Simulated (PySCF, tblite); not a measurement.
**C₃H₁₀OSeSi: geometry, infrared bands and NMR shifts**

What infrared bands and NMR shifts should C₃H₁₀OSeSi (`OCCC[Se][SiH3]`) show?

Computed with tblite 0.8.0 and PySCF 2.14.0, with density-fitted response routines of our own, on a single molecule in the gas phase. Atoms count from 0, in the outputs and in this text.

## (1) Starting geometry

16 atoms, charge 0, multiplicity 1; geometry from: force field or distance geometry start.

Bonds of the start (Å): O0–C1 1.38, C1–C2 1.52, C2–C3 1.50, C3–Se4 1.95, Se4–Si5 2.29, O0–H6 0.99, C1–H7 1.12, C1–H8 1.10, C2–H9 1.11, C2–H10 1.11, C3–H11 1.11, C3–H12 1.11, Si5–H13 1.47, Si5–H14 1.48, Si5–H15 1.46.

## (2) Optimising the geometry with GFN2-xTB

Job settings and geometry (Å):

```
{"job": {"kind": "relax", "xc": "GFN2-xTB", "basis": "xTB"}, "charge": 0, "multiplicity": 1}
O     -3.288200    -0.164600     1.055900
C     -2.032100     0.241200     0.650000
C     -1.177600    -0.902000     0.124700
C      0.140700    -0.309200    -0.270100
Se     1.101500     0.512100     1.210300
Si     3.237000     0.855000     0.449800
H     -3.354000    -1.147500     0.993300
H     -1.449900     0.707900     1.488200
H     -2.154200     0.965200    -0.165700
H     -1.692300    -1.257800    -0.793600
H     -1.103600    -1.725300     0.859000
H      0.834000    -1.052100    -0.718800
H     -0.056800     0.458100    -1.045700
H      3.775100    -0.413100    -0.071900
H      3.122600     1.771300    -0.706200
H      4.090400     1.469800     1.464300
```

Command:

```bash
OMP_NUM_THREADS=1 python probes_run.py task.json out
```

This one command runs all jobs of the session in turn.

Standard output:

```text
step      E/eV     max force
  0    -557.72664    1.611
  1    -557.80752    0.525
  2    -557.83620    0.392
  3    -557.87018    0.415
  4    -557.88946    0.396
  5    -557.90710    0.372
  6    -557.92191    0.334
  7    -557.93579    0.295
  8    -557.94584    0.283
  9    -557.95312    0.203
 10    -557.95866    0.176
 11    -557.96389    0.181
 12    -557.96923    0.262
 13    -557.97436    0.228
 14    -557.97928    0.183
 15    -557.98462    0.205
 16    -557.99166    0.282
 17    -558.00095    0.404
 18    -558.01073    0.346
 19    -558.01836    0.331
 20    -558.01679    0.762
 21    -558.02621    0.178
 22    -558.02882    0.196
 23    -558.03413    0.196
 24    -558.03641    0.160
 25    -558.03915    0.179
 26    -558.04181    0.240
 27    -558.04542    0.170
 28    -558.05000    0.136
 29    -558.05370    0.103
 30    -558.05544    0.084
 31    -558.05645    0.128
 32    -558.05801    0.115
 33    -558.05933    0.107
 34    -558.06025    0.053
 35    -558.06076    0.048
 36    -558.06121    0.088
 37    -558.06171    0.045
 38    -558.06218    0.043
 39    -558.06245    0.032
 40    -558.06263    0.028
 41    -558.06280    0.030
 42    -558.06299    0.036
 43    -558.06317    0.042
 44    -558.06335    0.034
 45    -558.06353    0.034
 46    -558.06373    0.031
 47    -558.06390    0.027
 48    -558.06403    0.028
 49    -558.06414    0.027
 50    -558.06427    0.026
 51    -558.06441    0.029
 52    -558.06451    0.024
 53    -558.06458    0.022
 54    -558.06464    0.025
 55    -558.06472    0.030
 56    -558.06484    0.035
 57    -558.06498    0.031
 58    -558.06511    0.031
 59    -558.06521    0.028
 60    -558.06530    0.032
 61    -558.06538    0.030
 62    -558.06544    0.018
 63    -558.06549    0.020
 64    -558.06553    0.025
 65    -558.06559    0.025
 66    -558.06566    0.018
 67    -558.06573    0.018
 68    -558.06578    0.017
 69    -558.06584    0.020
 70    -558.06592    0.024
 71    -558.06602    0.023
 72    -558.06611    0.024
 73    -558.06619    0.023
 74    -558.06625    0.023
 75    -558.06631    0.023
 76    -558.06636    0.015
 77    -558.06639    0.011
 78    -558.06641    0.010
```

Relaxation path: (not every step is listed)

```
step  energy from step 0 (eV)  largest force (eV/Å)
   0                   0.0000                1.6108
   1                  -0.0809                0.5255
   2                  -0.1096                0.3924
   3                  -0.1435                0.4148
   4                  -0.1628                0.3957
   5                  -0.1805                0.3719
   6                  -0.1953                0.3344
   7                  -0.2092                0.2950
   8                  -0.2192                0.2830
  14                  -0.2526                0.1832
  20                  -0.2902                0.7616
  26                  -0.3152                0.2395
  32                  -0.3314                0.1149
  38                  -0.3355                0.0427
  44                  -0.3367                0.0337
  50                  -0.3376                0.0261
  56                  -0.3382                0.0354
  62                  -0.3388                0.0185
  68                  -0.3391                0.0170
  73                  -0.3396                0.0232
  74                  -0.3396                0.0230
  75                  -0.3397                0.0227
  76                  -0.3397                0.0146
  77                  -0.3397                0.0108
  78                  -0.3398                0.0097
```

Close pairs (by a distance rule), those that changed most:

```
   bond  before (Å)  after (Å)  change (Å)
 C3–Se4       1.947      1.986      +0.040
  O0–C1       1.381      1.404      +0.023
  O0–H6       0.987      0.964      -0.023
  C1–H7       1.122      1.102      -0.020
Se4–Si5       2.293      2.273      -0.020
 C3–H11       1.111      1.091      -0.019
Si5–H14       1.480      1.461      -0.018
  C2–H9       1.111      1.094      -0.018
```

The end geometry stands in the next job.

## (3) Harmonic vibrations with GFN2-xTB

Job settings and geometry (Å):

```
{"job": {"kind": "ir", "xc": "GFN2-xTB", "basis": "xTB"}, "charge": 0, "multiplicity": 1}
O     -3.378121    -0.288405     0.800425
C     -2.090185     0.220485     0.566951
C     -1.120173    -0.842005     0.046710
C      0.251938    -0.272986    -0.254833
Se     1.179361     0.387025     1.373069
Si     3.176526     0.813270     0.375390
H     -3.322244    -0.982496     1.466898
H     -1.673806     0.671297     1.482144
H     -2.217691     1.009453    -0.178642
H     -1.529123    -1.277066    -0.869445
H     -1.028730    -1.641874     0.788334
H      0.899194    -1.040513    -0.682781
H      0.184250     0.571646    -0.942398
H      3.714657    -0.445161    -0.138337
H      2.941576     1.737698    -0.731668
H      4.004970     1.388577     1.421741
```

Standard output:

```text
mode    cm-1     km/mol
  1      22.5      0.74
  2      72.2      1.49
  3      75.9      1.80
  4      95.6      6.82
  5     115.2      1.76
  6     221.6      5.09
  7     283.0      0.80
  8     362.8    146.20
  9     377.8     24.50
 10     477.2      6.07
 11     510.9     35.30
 12     516.4     35.35
 13     543.5      1.59
 14     738.7    154.59
 15     747.9    658.38
 16     782.4      8.33
 17     785.2    217.14
 18     833.9      6.53
 19     990.6     20.50
 20    1011.3      5.16
 21    1079.3    107.60
 22    1090.6      0.37
 23    1107.1     24.81
 24    1175.8      5.69
 25    1230.0     61.39
 26    1254.7      4.78
 27    1296.4     10.31
 28    1331.8     54.09
 29    1361.9     31.50
 30    1430.5      6.05
 31    1471.9      2.70
 32    1473.3      1.67
 33    2268.3    293.54
 34    2277.9    170.38
 35    2348.6    221.29
 36    2851.1     79.33
 37    2946.9     13.16
 38    2954.4     19.35
 39    2960.2     21.36
 40    2965.8     34.67
 41    2977.6     46.02
 42    3542.1      6.55
```

Which atoms move in the most intense modes:

```
cm⁻¹  km/mol                                atoms
 363   146.2                              H6 79 %
 739   154.6         H15 58 %, H14 25 %, H13 13 %
 748   658.4         H15 37 %, H13 33 %, H14 22 %
 785   217.1                   H13 46 %, H14 45 %
1079   107.6  H8 21 %, O0 18 %, H12 15 %, C1 14 %
2268   293.5                   H13 76 %, H14 20 %
2278   170.4                   H14 77 %, H13 20 %
2349   221.3                             H15 96 %
```

## (4) Nuclear shieldings: PBE0/pcSseg-1

Settings changed since step 3:

```diff
@@ -1,2 +1,2 @@
-{"job": {"kind": "ir", "xc": "GFN2-xTB", "basis": "xTB"}, "charge": 0, "multiplicity": 1}
+{"job": {"kind": "nmr", "xc": "PBE0", "basis": "pcSseg-1"}, "charge": 0, "multiplicity": 1}
 O     -3.378121    -0.288405     0.800425
```

With the program's defaults for keys left out, this is: GIAO PBE0/pcSseg-1 NMR shielding, non-relativistic, gas phase.

Standard output:

```text
coarse grid: 59184 points
cycle   1  E = -2885.6087263846  dE = -5.907e-01  |g| = 8.797e-01  |ddm| = 3.563e+00
cycle   2  E = -2885.5655598933  dE =  4.317e-02  |g| = 8.748e-01  |ddm| = 1.196e+00
cycle   3  E = -2885.6820913667  dE = -1.165e-01  |g| = 1.989e-01  |ddm| = 8.559e-01
cycle   4  E = -2885.6883129532  dE = -6.222e-03  |g| = 3.605e-02  |ddm| = 1.425e-01
cycle   5  E = -2885.6884923071  dE = -1.794e-04  |g| = 1.226e-02  |ddm| = 3.677e-02
cycle   6  E = -2885.6885311936  dE = -3.889e-05  |g| = 2.414e-03  |ddm| = 1.336e-02
cycle   7  E = -2885.6885324320  dE = -1.238e-06  |g| = 1.055e-03  |ddm| = 3.016e-03
final grid: 123552 points
cycle   8  E = -2885.6885755376  dE =  2.222e-07  |g| = 1.472e-03  |ddm| = 2.647e-03
cycle   9  E = -2885.6885749034  dE =  6.342e-07  |g| = 2.147e-03  |ddm| = 3.087e-03
cycle  10  E = -2885.6885760925  dE = -1.189e-06  |g| = 1.193e-04  |ddm| = 1.870e-03
cycle  11  E = -2885.6885760960  dE = -3.519e-09  |g| = 1.009e-05  |ddm| = 1.137e-04
cycle  12  E = -2885.6885760960  dE = -2.365e-11  |g| = 5.264e-06  |ddm| = 1.448e-05
converged SCF energy = -2885.6885760960

GIAO shielding tensors (ppm)
atom      isotropic    diamagn.    paramagn.     s11        s22        s33       span
  0 O      297.333     383.476     -86.143    254.521    290.559    346.919     92.398
  1 C      118.716     246.583    -127.867     87.239    107.711    161.197     73.957
  2 C      148.304     247.946     -99.642    134.411    146.439    164.062     29.651
  3 C      157.269     251.164     -93.895    130.848    167.154    173.805     42.957
  4 Se    2060.214    3002.452    -942.238   1677.476   1857.553   2645.612    968.136
  5 Si     408.227     879.779    -471.551    362.569    400.612    461.501     98.931
  6 H       31.778      30.219       1.559     22.674     30.022     42.638     19.964
  7 H       27.332      31.163      -3.831     20.341     27.833     33.823     13.482
  8 H       28.054      29.958      -1.904     23.079     30.288     30.795      7.715
  9 H       29.426      30.712      -1.286     24.703     27.989     35.588     10.886
 10 H       30.182      32.132      -1.950     26.223     29.987     34.337      8.113
 11 H       28.992      32.947      -3.955     21.587     29.073     36.316     14.729
 12 H       29.230      33.314      -4.084     22.862     28.606     36.223     13.361
 13 H       27.081      28.867      -1.786     22.519     25.106     33.619     11.100
 14 H       27.126      28.987      -1.860     22.586     25.201     33.591     11.005
 15 H       27.135      28.391      -1.256     23.118     24.420     33.867     10.749
```

Run time: 28 s. Hardware: 1 thread of Arm Neoverse V2, shared host; peak memory 0.79 GiB.

The references, computed at this level on geometries of the same kind, shield at (ppm): 1H TMS 31.72, 13C TMS 186.9, 29Si TMS 349.2, 17O H2O 336.1, 77Se Me2Se 1758. Their shielding less the atom's gives the shift. The references are single molecules in the gas phase, so shifts against H2O, NH3, PH3, H3PO4 or CFCl3 are not on the usual liquid scales and can be off by tens of ppm. Atoms listed in one row are averaged.

```
        atoms                          environment  σ (ppm)  δ (ppm)
           C1                  sp3 CH2 bonded to O    118.7     68.2
           C2                              sp3 CH2    148.3     38.6
           C3                 sp3 CH2 bonded to Se    157.3     29.7
H13, H14, H15   hydrogen on a silicon bonded to Se    27.11     4.60
       H7, H8   hydrogen on an sp3 CH2 bonded to O    27.69     4.02
     H11, H12  hydrogen on an sp3 CH2 bonded to Se    29.11     2.61
      H9, H10               hydrogen on an sp3 CH2    29.80     1.91
           H6        hydrogen on an alcohol oxygen    31.78    -0.06
           O0                       alcohol oxygen    297.3     38.7
          Se4             selenium bonded to C, Si     2060     -302
          Si5            silicon bonded to Se, 3 H    408.2    -59.1
```

The run also stored atomic charges by several schemes (e):

```
atoms  Mulliken    IAO  Hirshfeld  ESP fit
   O0     -0.46  -0.55      -0.23    -0.68
   C1      0.08  -0.04       0.00     0.33
   C2     -0.25  -0.27      -0.08     0.04
   C3     -0.31  -0.35      -0.07    -0.50
  Se4     -0.38  -0.14      -0.06    -0.22
  Si5      0.51   0.49       0.27     0.20
```

Mayer bond orders: O0–C1 0.95, C1–C2 1.02, C2–C3 1.03, C3–Se4 1.00, Se4–Si5 0.96.

## (5) What came out

| quantity | value |
| --- | --- |
| strongest single infrared mode (GFN2-xTB) | 748 cm⁻¹, 658 km/mol |
| zero-point energy (GFN2-xTB) | 75.7 kcal/mol |
| 13C shifts against TMS (PBE0/pcSseg-1) | 68.2, 38.6, 29.7 ppm |
| 1H shifts against TMS (PBE0/pcSseg-1, means over atoms taken as alike) | 4.60, 4.02, 2.61, 1.91, -0.06 ppm |
| 17O shifts against H2O (PBE0/pcSseg-1) | 38.7 ppm |
| 77Se shifts against Me2Se (PBE0/pcSseg-1) | -302 ppm |
| 29Si shifts against TMS (PBE0/pcSseg-1) | -59.1 ppm |

The optimisation took 78 steps and gained 0.340 eV; among the close pairs (by a distance rule), C3–Se4 changed most, from 1.947 to 1.986 Å. All 42 modes are real, so the xTB geometry is a minimum. The strongest single mode, at 748 cm⁻¹, is carried by H15, H13, H14. GFN2-xTB is a fitted tight-binding method: band positions and strengths are rough. Its intensities can rank the bands wrongly. At PBE0/pcSseg-1: The widest tensor belongs to Se4: span 968 ppm, with a paramagnetic part of -942 ppm. Spin-orbit coupling is left out, which matters for shieldings and couplings at and beside the heavy atoms.
